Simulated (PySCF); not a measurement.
# Be2: changing the method, part 2 of 2

PySCF 2.14.0; each run moves one setting of the base script, with the edits that it forces.

## Step 4: SCF alone

Variant 2 changes step after the SCF: nevpt2 → none.

Input file input.py:

```python
from pyscf import gto, scf

mol = gto.M(
    atom='Be 0 0 0; Be 0 0 2.208',
    basis='sto-3g',
    charge=0,
    spin=0,
    verbose=4,
)
mf = scf.RHF(mol)
mf.kernel()
mf.dip_moment()
print('orbital energies (hartree):', mf.mo_energy[..., max(0, mol.nelec[1]-3):mol.nelec[0]+3].round(4))
```

On the command line:

```console
OMP_NUM_THREADS=1 python input.py
```

What it wrote (excerpt; [...] marks lines left out):

```text
[lines on the frontier levels of each cycle are left out]
[... 36 set-up lines left out, the same as in an earlier log ...]
init E= -28.8676388180145
cycle= 1 E= -28.6856566529167  delta_E= 0.182  |g|= 0.0544  |ddm|= 1.33
cycle= 2 E= -28.689440420387  delta_E= -0.00378  |g|= 0.0213  |ddm|= 0.14
cycle= 3 E= -28.69012169613  delta_E= -0.000681  |g|= 0.00559  |ddm|= 0.0869
cycle= 4 E= -28.6901673330167  delta_E= -4.56e-05  |g|= 0.000563  |ddm|= 0.0333
cycle= 5 E= -28.6901675943562  delta_E= -2.61e-07  |g|= 3.91e-06  |ddm|= 0.00324
cycle= 6 E= -28.6901675943586  delta_E= -2.39e-12  |g|= 1.16e-07  |ddm|= 2.56e-06
Extra cycle  E= -28.6901675943586  delta_E= -7.11e-15  |g|= 4.63e-08  |ddm|= 4.51e-07
converged SCF energy = -28.6901675943586
Dipole moment(X, Y, Z, Debye): -0.00000,  0.00000,  0.00000
orbital energies (hartree): [-4.4952 -0.3571 -0.1672  0.1346  0.1561  0.1561]
```

Wall time 0.58 s (1 thread of Arm Neoverse V1, shared host); peak memory 0.14 GiB.

Outcome: E(SCF) = -28.690168 Eh (no change), 6 cycles, μ = 0.00 D.

## Step 5: Polarisability

Variant 3 changes step after the SCF: nevpt2 → polarizability.

Input file input.py:

```python
from pyscf import gto, scf
from pyscf.prop.polarizability import rhf as pol

mol = gto.M(
    atom='Be 0 0 0; Be 0 0 2.208',
    basis='sto-3g',
    charge=0,
    spin=0,
    verbose=4,
)
mf = scf.RHF(mol)
mf.kernel()
print('polarizability (a.u.)')
print(pol.Polarizability(mf).polarizability().round(4))
mf.dip_moment()
print('orbital energies (hartree):', mf.mo_energy[..., max(0, mol.nelec[1]-3):mol.nelec[0]+3].round(4))
```

On the command line:

```console
OMP_NUM_THREADS=1 python input.py
```

What it wrote (excerpt; [...] marks lines left out):

```text
[lines on the frontier levels of each cycle are left out]
[... 36 set-up lines left out, the same as in an earlier log ...]
init E= -28.8676388180145
cycle= 1 E= -28.6856566529167  delta_E= 0.182  |g|= 0.0544  |ddm|= 1.33
cycle= 2 E= -28.689440420387  delta_E= -0.00378  |g|= 0.0213  |ddm|= 0.14
cycle= 3 E= -28.69012169613  delta_E= -0.000681  |g|= 0.00559  |ddm|= 0.0869
cycle= 4 E= -28.6901673330167  delta_E= -4.56e-05  |g|= 0.000563  |ddm|= 0.0333
cycle= 5 E= -28.6901675943562  delta_E= -2.61e-07  |g|= 3.91e-06  |ddm|= 0.00324
cycle= 6 E= -28.6901675943586  delta_E= -2.39e-12  |g|= 1.16e-07  |ddm|= 2.56e-06
Extra cycle  E= -28.6901675943586  delta_E= -7.11e-15  |g|= 4.63e-08  |ddm|= 4.51e-07
converged SCF energy = -28.6901675943586
polarizability (a.u.)
Isotropic polarizability 50.993531701
Polarizability anisotropy 62.0923424172
[[30.2961 -0.      0.    ]
 [-0.     30.2961 -0.    ]
 [ 0.     -0.     92.3884]]
Dipole moment(X, Y, Z, Debye): -0.00000,  0.00000,  0.00000
orbital energies (hartree): [-4.4952 -0.3571 -0.1672  0.1346  0.1561  0.1561]
```

Wall time 0.67 s (1 thread of Arm Neoverse V1, shared host).

This run: E(SCF) = -28.690168 Eh (no change), 6 cycles, μ = 0.00 D, α(xx, yy, zz) = 30.3, 30.3, 92.4 bohr³.

## Step 6: Pbe (RKS)

Variant 4 changes functional: none (Hartree–Fock) → pbe; SCF type: RHF → RKS; step after the SCF: nevpt2 → analyze.

Input file input.py:

```python
from pyscf import gto, dft

mol = gto.M(
    atom='Be 0 0 0; Be 0 0 2.208',
    basis='sto-3g',
    charge=0,
    spin=0,
    verbose=4,
)
mf = dft.RKS(mol, xc='pbe')
mf.kernel()
mf.analyze()
print('orbital energies (hartree):', mf.mo_energy[..., max(0, mol.nelec[1]-3):mol.nelec[0]+3].round(4))
```

On the command line:

```console
OMP_NUM_THREADS=1 python input.py
```

What it wrote (excerpt; [...] marks lines left out):

```text
[lines on the frontier levels of each cycle are left out]
[... 36 set-up lines left out, the same as in an earlier log ...]
XC functionals = pbe
    J. P. Perdew, K. Burke, and M. Ernzerhof.,  Phys. Rev. Lett. 77, 3865 (1996)
    J. P. Perdew, K. Burke, and M. Ernzerhof.,  Phys. Rev. Lett. 78, 1396 (1997)
    J. P. Perdew, K. Burke, and M. Ernzerhof.,  Phys. Rev. Lett. 77, 3865 (1996)
    J. P. Perdew, K. Burke, and M. Ernzerhof.,  Phys. Rev. Lett. 78, 1396 (1997)
[... 12 set-up lines left out, the same as in an earlier log ...]
init E= -28.8981226457251
cycle= 1 E= -28.8402509005593  delta_E= 0.0579  |g|= 0.00724  |ddm|= 1.64
cycle= 2 E= -28.8402925983665  delta_E= -4.17e-05  |g|= 0.00505  |ddm|= 0.0492
cycle= 3 E= -28.84032170836  delta_E= -2.91e-05  |g|= 0.000133  |ddm|= 0.0193
cycle= 4 E= -28.8403217288635  delta_E= -2.05e-08  |g|= 4.69e-07  |ddm|= 0.000524
cycle= 5 E= -28.8403217288637  delta_E= -2.06e-13  |g|= 9.81e-10  |ddm|= 1.92e-06
Extra cycle  E= -28.8403217288638  delta_E= -5.68e-14  |g|= 3.98e-10  |ddm|= 4.95e-09
converged SCF energy = -28.8403217288638
**** SCF Summaries ****
Total Energy =                         -28.840321728863795
Nuclear Repulsion Energy =               3.834617470434782
One-electron Energy =                  -46.053754237602774
Two-electron Energy =                   13.378815038304198
Two-electron Coulomb Energy =           19.033161236047174
DFT Exchange-Correlation Energy =       -5.654346197742976
**** MO energy ****
MO #1   energy= -3.65641149826685  occ= 2
MO #2   energy= -3.65554040803818  occ= 2
MO #3   energy= -0.21408218367008  occ= 2
MO #4   energy= -0.0865049429655804 occ= 2
MO #5   energy= -0.0320773162744571 occ= 0
MO #6   energy= -0.0320773162744569 occ= 0
MO #7   energy= -0.0238647409261193 occ= 0
MO #8   energy= 0.0770006314357057 occ= 0
MO #9   energy= 0.0770006314357061 occ= 0
MO #10  energy= 0.300292488525653  occ= 0
 ** Mulliken pop on meta-lowdin orthogonal AOs  **
 ** Mulliken pop  **
pop of  0 Be 1s           1.99962
pop of  0 Be 2s           1.85697
pop of  0 Be 2px          0.00000
pop of  0 Be 2py          0.00000
pop of  0 Be 2pz          0.14341
pop of  1 Be 1s           1.99962
pop of  1 Be 2s           1.85697
pop of  1 Be 2px          0.00000
pop of  1 Be 2py          0.00000
pop of  1 Be 2pz          0.14341
 ** Mulliken atomic charges  **
charge of    0Be =     -0.00000
charge of    1Be =      0.00000
Dipole moment(X, Y, Z, Debye):  0.00000,  0.00000,  0.00000
orbital energies (hartree): [-3.6555 -0.2141 -0.0865 -0.0321 -0.0321 -0.0239]
```

Run time: 0.85 s. Hardware: 1 thread of Arm Neoverse V1, shared host.

Outcome: E(SCF) = -28.840322 Eh, 5 cycles, μ = 0.00 D.

## Step 7: CCSD(T)

Variant 5 changes step after the SCF: nevpt2 → ccsd(t).

Input file input.py:

```python
from pyscf import gto, scf, cc

mol = gto.M(
    atom='Be 0 0 0; Be 0 0 2.208',
    basis='sto-3g',
    charge=0,
    spin=0,
    verbose=4,
)
mf = scf.RHF(mol)
mf.kernel()
mycc = cc.CCSD(mf)
mycc.kernel()
mycc.ccsd_t()
mf.dip_moment()
print('orbital energies (hartree):', mf.mo_energy[..., max(0, mol.nelec[1]-3):mol.nelec[0]+3].round(4))
```

On the command line:

```console
OMP_NUM_THREADS=1 python input.py
```

What it wrote (excerpt; [...] marks lines left out):

```text
[lines on the frontier levels of each cycle are left out]
[... 36 set-up lines left out, the same as in an earlier log ...]
init E= -28.8676388180145
cycle= 1 E= -28.6856566529167  delta_E= 0.182  |g|= 0.0544  |ddm|= 1.33
cycle= 2 E= -28.689440420387  delta_E= -0.00378  |g|= 0.0213  |ddm|= 0.14
cycle= 3 E= -28.69012169613  delta_E= -0.000681  |g|= 0.00559  |ddm|= 0.0869
cycle= 4 E= -28.6901673330167  delta_E= -4.56e-05  |g|= 0.000563  |ddm|= 0.0333
cycle= 5 E= -28.6901675943562  delta_E= -2.61e-07  |g|= 3.91e-06  |ddm|= 0.00324
cycle= 6 E= -28.6901675943586  delta_E= -2.39e-12  |g|= 1.16e-07  |ddm|= 2.56e-06
Extra cycle  E= -28.6901675943586  delta_E= -7.11e-15  |g|= 4.63e-08  |ddm|= 4.51e-07
converged SCF energy = -28.6901675943586

******** <class 'pyscf.cc.ccsd.CCSD'> ********
CC2 = 0
CCSD nocc = 4, nmo = 10
max_cycle = 50
direct = 0
conv_tol = 1e-07
conv_tol_normt = 1e-05
diis_space = 6
diis_start_cycle = 0
diis_start_energy_diff = 1e+09
Init t2, MP2 energy = -28.7455279119075  E_corr(MP2) -0.0553603175489697
Init E_corr(CCSD) = -0.0553603175489715
cycle = 1  E_corr(CCSD) = -0.0813236985382048  dE = -0.025963381  norm(t1,t2) = 0.124291
cycle = 2  E_corr(CCSD) = -0.0944046887551672  dE = -0.0130809902  norm(t1,t2) = 0.0719605
cycle = 3  E_corr(CCSD) = -0.10882319627415  dE = -0.0144185075  norm(t1,t2) = 0.0413114
cycle = 4  E_corr(CCSD) = -0.107116822949907  dE = 0.00170637332  norm(t1,t2) = 0.00780544
cycle = 5  E_corr(CCSD) = -0.108443657405293  dE = -0.00132683446  norm(t1,t2) = 0.00415836
cycle = 6  E_corr(CCSD) = -0.107821608964287  dE = 0.000622048441  norm(t1,t2) = 0.00173243
cycle = 7  E_corr(CCSD) = -0.10785584080642  dE = -3.42318421e-05  norm(t1,t2) = 0.00057553
cycle = 8  E_corr(CCSD) = -0.107935132367276  dE = -7.92915609e-05  norm(t1,t2) = 0.000301952
cycle = 9  E_corr(CCSD) = -0.1079373397763  dE = -2.20740902e-06  norm(t1,t2) = 5.34121e-05
cycle = 10  E_corr(CCSD) = -0.107935600228314  dE = 1.73954799e-06  norm(t1,t2) = 2.92858e-05
cycle = 11  E_corr(CCSD) = -0.107935898417985  dE = -2.98189672e-07  norm(t1,t2) = 8.85781e-06
cycle = 12  E_corr(CCSD) = -0.107936047332426  dE = -1.4891444e-07  norm(t1,t2) = 1.37881e-06
cycle = 13  E_corr(CCSD) = -0.107936059913866  dE = -1.25814405e-08  norm(t1,t2) = 4.00607e-07
CCSD converged
E(CCSD) = -28.79810365427244  E_corr = -0.1079360599138661
CCSD(T) correction = -0.001020331157123
Dipole moment(X, Y, Z, Debye): -0.00000,  0.00000,  0.00000
orbital energies (hartree): [-4.4952 -0.3571 -0.1672  0.1346  0.1561  0.1561]
```

It took 0.7 s on 1 thread of Arm Neoverse V1, shared host.

Outcome: E(SCF) = -28.690168 Eh (no change), 6 cycles, E(CCSD) − E(SCF) = -0.10794 Eh, (T) = -0.00102 Eh, μ = 0.00 D (of the SCF density).

## Step 8: All runs together

The summary covers parts 1 to 2.

| run | E(SCF) (hartree) | from base (eV) | cycles | gap (eV) | after the SCF |
| --- | --- | --- | --- | --- | --- |
| base | -28.690168 | 0 | 6 | 8.21 | NEVPT2 correlation -2.338 eV (from the SCF energy, the CASSCF gain included) |
| b3lyp (RKS) | -28.918407 | not comparable | 6 | 2.86 | n/a |
| SCF alone | -28.690168 | 0.0000 | 6 | 8.21 | n/a |
| polarisability | -28.690168 | 0.0000 | 6 | 8.21 | n/a |
| pbe (RKS) | -28.840322 | not comparable | 5 | 1.48 | n/a |
| CCSD(T) | -28.690168 | 0.0000 | 6 | 8.21 | CCSD(T) correlation -2.965 eV |

Wall time on 1 thread of Arm Neoverse V1, shared host, start-up included: base 0.89 s; b3lyp (RKS) 0.93 s; SCF alone 0.58 s; polarisability 0.67 s; pbe (RKS) 0.85 s; CCSD(T) 0.7 s.

The gap between the frontier levels is 1.5 eV with pbe (0 % exact exchange) and 2.9 eV with b3lyp (20 %): exact exchange opens it. A lower total energy from another functional means nothing by itself.
